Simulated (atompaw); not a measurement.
# A PAW (atompaw) potential for Ce, from input to tests

Do these settings give a usable potential? It is generated, then checked for scattering, ghosts and hardness.

Method: atompaw 4.2.0.5, PBE, scalar-relativistic.

4 further runs of the same task are left out: 3 that didn't finish, 1 set aside as unsound or not needed.

## 1. Settings

Typed settings, in words:

```json
{
 "element": "cerium (Ce, Z = 58)",
 "type": "PAW",
 "frozen core": "[Kr] 4d10",
 "valence charge": "12",
 "reference configuration": "4f1 5s2 5p6 5d1 6s1 6p0 (charge +1)",
 "partial waves": "5s (bound): rc 2.75 bohr; 6s (bound): rc 3.00 bohr; 5p (bound): rc 2.55 bohr; 6p (bound, empty): rc 3.00 bohr; 5d (bound): rc 3.00 bohr; 5d channel at 0.3 Ry: rc 1.52 bohr; 4f (bound): rc 1.00 bohr; 4f channel at 1.25 Ry: rc 1.00 bohr",
 "local potential": "bessel scheme, radius 2.60 bohr",
 "core correction": "smooth core density matched at 2.20 bohr",
 "augmentation charge": "sinc compensation charge, radius 2.50 bohr; PAW radius 3.00 bohr; waves and projectors: custom polynom vanderbiltortho"
}
```

The nodes and maxima of the atom's own shells, from an earlier all-electron run, set the scale for the radii.

All-electron outer shells of the reference configuration (PBE, scalar-relativistic, ld1.x):

```json
{"shell": "4p", "level (eV)": "-216.98", "outermost node (bohr)": "0.33", "outermost maximum (bohr)": "0.62"}
{"shell": "4d", "level (eV)": "-116.41", "outermost node (bohr)": "0.31", "outermost maximum (bohr)": "0.66"}
{"shell": "5s", "level (eV)": "-46.49", "outermost node (bohr)": "0.75", "outermost maximum (bohr)": "1.37"}
{"shell": "5p", "level (eV)": "-29.11", "outermost node (bohr)": "0.81", "outermost maximum (bohr)": "1.55"}
{"shell": "4f", "level (eV)": "-11.28", "outermost node (bohr)": "–", "outermost maximum (bohr)": "0.71"}
{"shell": "5d", "level (eV)": "-8.56", "outermost node (bohr)": "0.92", "outermost maximum (bohr)": "2.12"}
{"shell": "6s", "level (eV)": "-8.49", "outermost node (bohr)": "1.81", "outermost maximum (bohr)": "3.54"}
{"shell": "6p", "level (eV)": "-5.46", "outermost node (bohr)": "2.12", "outermost maximum (bohr)": "4.38"}
```

## 2. Generation

The input, Ce.input:

```
Ce 58
GGA-PBE scalarrelativistic loggrid 2001 logderivrange -5 5 251
6 6 5 4 0 0
6 0 1
6 1 0
5 2 1
4 3 1
0 0 0
c
c
c
c
v
v
c
c
c
v
v
c
c
v
v
3
3.00 2.50 2.60 2.20
n
n
y
0.3
n
y
1.25
n
custom polynom vanderbiltortho sinc
bessel
2.75
3.00
2.55
3.00
3.00
1.52
1.00
1.00
PWSCFOUT
UPFDX 0.0125d0 UPFXMIN -7.d0 UPFZMESH 58.d0
END
```

Command:

```console
$ atompaw < Ce.input > Ce.log
```

Output in the file Ce (summary file):

```text
 Completed calculations for Ce (AE)

 Exchange-correlation type: GGA, Perdew-Burke-Ernzerhof

 Radial integration grid is logarithmic 
 r0 =   1.1590330E-04 h =   6.7223912E-03   n =      2001 rmax =   8.0000000E+01

 Scalar relativistic calculation

 AEatom converged in  34 iterations
   nz     =  58.00
   delta  =       1.496843155102E-14

 All Electron Orbital energies:         
  n  l      occupancy      energy
  1  0      2.0000000E+00 -2.9603202E+03
  2  0      2.0000000E+00 -4.7435456E+02
  3  0      2.0000000E+00 -1.0248683E+02
  4  0      2.0000000E+00 -2.1085183E+01
  5  0      2.0000000E+00 -3.4172583E+00
  6  0      1.0000000E+00 -6.2402234E-01
  2  1      6.0000000E+00 -4.2486054E+02
  3  1      6.0000000E+00 -8.6748271E+01
  4  1      6.0000000E+00 -1.5948111E+01
  5  1      6.0000000E+00 -2.1398761E+00
  6  1      0.0000000E+00 -4.0114078E-01
  3  2      1.0000000E+01 -6.4399510E+01
  4  2      1.0000000E+01 -8.5557330E+00
  5  2      1.0000000E+00 -6.2938643E-01
  4  3      1.0000000E+00 -8.2940733E-01

 Total energy
   Total                    :   -17720.46688917224674

 ---
 Completed calculations for Ce (SC)

 Exchange-correlation type: GGA, Perdew-Burke-Ernzerhof

 Radial integration grid is logarithmic 
 r0 =   1.1590330E-04 h =   6.7223912E-03   n =      2001 rmax =   8.0000000E+01

 Scalar relativistic calculation

 SCatom converged in   5 iterations
   nz     =  58.00
   delta  =       1.107047208892E-14

 Valence Electron Orbital energies:         
  n  l      occupancy      energy
   5  0      2.0000000E+00 -3.4172583E+00
   6  0      1.0000000E+00 -6.2402234E-01
   5  1      6.0000000E+00 -2.1398761E+00
   6  1      0.0000000E+00 -4.0114078E-01
   5  2      1.0000000E+00 -6.2938643E-01
   4  3      1.0000000E+00 -8.2940733E-01

 Total energy
   Total                    :   -17720.46688914210972
   Valence                  :     -481.15310598524263

 PAW parameters: 
       lmax =            3
         rc =    3.0085632617919149     
        irc =         1513
   rc_shape =    2.5091659647512641     
    rc_vloc =    2.6124450572380389     
    rc_core =    2.2082904993137569     
   Vloc: truncated form - Vps(r)=A.sin(qr)/r for r<rc
   Projector type: polynomial pseudization + Vanderbilt ortho.
   Sinc^2 compensation charge shape zeroed at   2.5092E+00

 Number of basis functions     8
 No.   n  nodes  l      Energy         Cp coeff         Occ
  1    5    4    0   -0.3417258E+01 -0.2286895E+00  0.2000000E+01
  2    6    5    0   -0.6240223E+00  0.1763019E+02  0.1000000E+01
  3    5    3    1   -0.2139876E+01  0.8456438E+00  0.6000000E+01
  4    6    4    1   -0.4011408E+00  0.4635228E+02  0.0000000E+00
  5    5    2    2   -0.6293864E+00 -0.1311585E+02  0.1000000E+01
  6  999    3    2    0.3000000E+00 -0.9770473E-01  0.0000000E+00
  7    4    0    3   -0.8294073E+00 -0.4982286E+00  0.1000000E+01
  8  999    1    3    0.1250000E+01 -0.1281902E+01  0.0000000E+00

 Eigenvalues of overlap operator (in the basis of projectors):
    1        1.60722299E-02
    2        6.47799380E-01
    3        8.92431406E-01
    4        1.56718141E+00
    5        1.31598563E+01
    6        1.52143158E+01
    7        3.78090164E+01
    8        1.52513755E+02

 Orbital leakage outside PAW augmentation regions
   orb  is_core?  %out_of_sphere
   1 0    T           0.00
   2 0    T           0.00
   3 0    T           0.00
   4 0    T           0.00
   5 0    F           0.88
   6 0    F          78.50
   2 1    T           0.00
   3 1    T          -0.00
   4 1    T           0.00
   5 1    F           3.67
   6 1    F          91.52
   3 2    T           0.00
   4 2    T           0.00
   5 2    F          33.33
   4 3    F           1.47

 Summary of PAW energies
   Total valence energy     :   -481.15309849285131
   Smooth energy            :     45.60911790437819
   One center               :   -526.76221639722951
   Smooth kinetic           :     28.38822170605820
   Vloc energy              :     17.39762666851541
   Smooth exch-corr         :     -9.90859940643995
   One-center xc            :   -408.19873635151583
```

Run time: 9.1 s. Hardware: 1 thread, shared host.

Partial waves on a coarse radial grid (AE all-electron, PS pseudo):

```
r (bohr)    5d AE   5d PS    6p AE    6p PS
   0.115   0.1618  0.0004  -0.0151  -0.0024
   0.231   0.1241  0.0029  -0.0878  -0.0096
   0.346  -0.0942  0.0095   0.0364  -0.0209
   0.462  -0.2547  0.0221   0.1339  -0.0359
   0.577  -0.2938  0.0416   0.1371  -0.0532
   0.692  -0.2379  0.0689   0.0740  -0.0719
   0.808  -0.1275  0.1046  -0.0159  -0.0907
   0.923   0.0028  0.1476  -0.1024  -0.1080
   1.038   0.1336  0.1972  -0.1716  -0.1226
   1.154   0.2549  0.2523  -0.2185  -0.1333
   1.269   0.3594  0.3101  -0.2421  -0.1388
   1.385   0.4471  0.3692  -0.2452  -0.1382
   1.500   0.5165  0.4265  -0.2310  -0.1311
   1.615   0.5698  0.4800  -0.2035  -0.1170
   1.731   0.6088  0.5281  -0.1656  -0.0959
   1.846   0.6349  0.5682  -0.1212  -0.0684
   1.962   0.6505  0.5997  -0.0720  -0.0348
   2.077   0.6571  0.6215  -0.0210   0.0034
   2.192   0.6567  0.6339   0.0306   0.0452
   2.308   0.6504  0.6375   0.0819   0.0898
   2.423   0.6397  0.6334   0.1313   0.1349
   2.538   0.6256  0.6231   0.1783   0.1797
   2.654   0.6086  0.6079   0.2229   0.2233
   2.769   0.5899  0.5898   0.2642   0.2642
   2.885   0.5697  0.5697   0.3025   0.3025
   3.000   0.5487  0.5487   0.3372   0.3372
```

## 3. Logarithmic derivatives

Taken from the files of the generation run. The phase is arctan(r·u′/u) with u = r·R, unwrapped, with energies in Ry. A pole is an energy at which the radial function vanishes at the test radius. The pseudo phase is shifted by a multiple of π to meet the all-electron one at the reference energy. Levels narrower than the energy grid can be missing from the poles. The last column is the largest difference on the grid between −1 and +1 Ry.

| channel | radius (bohr) | reference (Ry) | poles AE | poles PS | window around the reference with phases within 0.05 rad (Ry) | largest difference near zero (rad) |
| --- | --- | --- | --- | --- | --- | --- |
| s | 3.01 | -0.62 | -3.33, 2.33 | -3.33, 2.15 | below 3.3 | 0.008 |
| p | 3.01 | -0.40 | -1.93, 3.54 | -1.93, 3.61 | the whole range | 0.009 |
| d | 3.01 | -0.63 | 0.15 | 0.15 | below 2.5 | 0.000 |
| f | 3.01 | -0.83 | -0.78, 2.76 | -0.78, 2.79 | below 4.3 | 0.002 |

Phases (rad) along the scan:

```
E (Ry)    p AE    p PS    f AE    f PS
 -5.00   1.396   1.397   1.423   1.423
 -4.52   1.382   1.383   1.415   1.415
 -4.04   1.363   1.363   1.406   1.406
 -3.56   1.335   1.335   1.396   1.396
 -3.08   1.282   1.282   1.383   1.383
 -2.60   1.108   1.108   1.366   1.366
 -2.12  -1.328  -1.328   1.343   1.343
 -1.64  -1.690  -1.690   1.308   1.308
 -1.16  -1.787  -1.787   1.226   1.226
 -0.68  -1.877  -1.877  -1.748  -1.748
 -0.20  -2.019  -2.019  -1.930  -1.929
  0.28  -2.352  -2.351  -2.130  -2.128
  0.76  -3.341  -3.333  -2.739  -2.737
  1.24  -4.181  -4.174  -4.004  -4.004
  1.72  -4.451  -4.447  -4.455  -4.455
  2.20  -4.569  -4.565  -4.614  -4.612
  2.68  -4.637  -4.632  -4.701  -4.697
  3.16  -4.683  -4.678  -4.766  -4.759
  3.64  -4.719  -4.714  -4.831  -4.816
  4.12  -4.751  -4.746  -4.916  -4.883
  4.60  -4.783  -4.776  -5.078  -4.985
```

## 4. Cutoff and ghost test in a Bessel basis

This step uses the generator's waves and projectors in a separate script. Basis: spherical Bessel functions vanishing at 20 bohr, q² up to the cutoff; potential fixed at the reference.

All-electron valence levels (Ry): 5s -3.4173, 6s -0.6240, 5p -2.1399, 6p -0.4011, 5d -0.6294, 4f -0.8294. The lowest levels of each channel (Ry) by cutoff; the last column sums, over occupied levels, occupation times the distance from the level at 400 Ry. A positive value at high cutoff is not a bound level.

```
cutoff (Ry)     s #1     s #2     p #1     p #2     d #1     f #1  Σ f·Δε (mRy)
          8  -3.4165  -0.6238  -2.1214  -0.4009  -0.6268  -0.0913         853.4
         18  -3.4172  -0.6240  -2.1396  -0.4011  -0.6293  -0.0933         737.8
         30  -3.4173  -0.6240  -2.1399  -0.4011  -0.6294  -0.0951         734.5
         50  -3.4173  -0.6240  -2.1399  -0.4011  -0.6294  -0.1117         717.7
         70  -3.4173  -0.6240  -2.1399  -0.4011  -0.6294  -0.4934         336.0
        110  -3.4173  -0.6240  -2.1399  -0.4011  -0.6294  -0.8203           9.1
        160  -3.4173  -0.6240  -2.1399  -0.4011  -0.6294  -0.8255           3.8
        200  -3.4173  -0.6240  -2.1399  -0.4011  -0.6294  -0.8287           0.6
        260  -3.4173  -0.6240  -2.1399  -0.4011  -0.6294  -0.8291           0.3
        400  -3.4173  -0.6240  -2.1399  -0.4011  -0.6294  -0.8294           0.0
```

The sum stays within 10 mRy from 110 Ry and within 1 mRy from 200 Ry. The sum leaves out empty levels, which can need more. Ghost test: no level below the all-electron spectrum of its channel (s, p, d, f tested).

## 5. Results

| quantity | value |
| --- | --- |
| cutoffs for 10 and 1 mRy, occupied levels | 110 Ry and 200 Ry |
| bound ghosts | none found |
| largest phase difference near zero energy, channels read | 0.009 rad |
| lowest eigenvalue of the overlap (Bessel basis) | 0.183 (d) |
| share of valence orbitals outside the PAW sphere | 5s 1 %, 6s 78 %, 5p 4 %, 6p 92 %, 5d 33 %, 4f 1 % |
| UPF file | written |

In words: The potential is hard: the looser tolerance needs 110 Ry. The slowest occupied level is 4f: taken alone it needs 200 Ry to come within 1 mRy, against 12 Ry for 5p. The Bessel-basis test finds no level below the valence levels. Near zero energy the phases of the channels with partial waves agree within 0.009 rad.
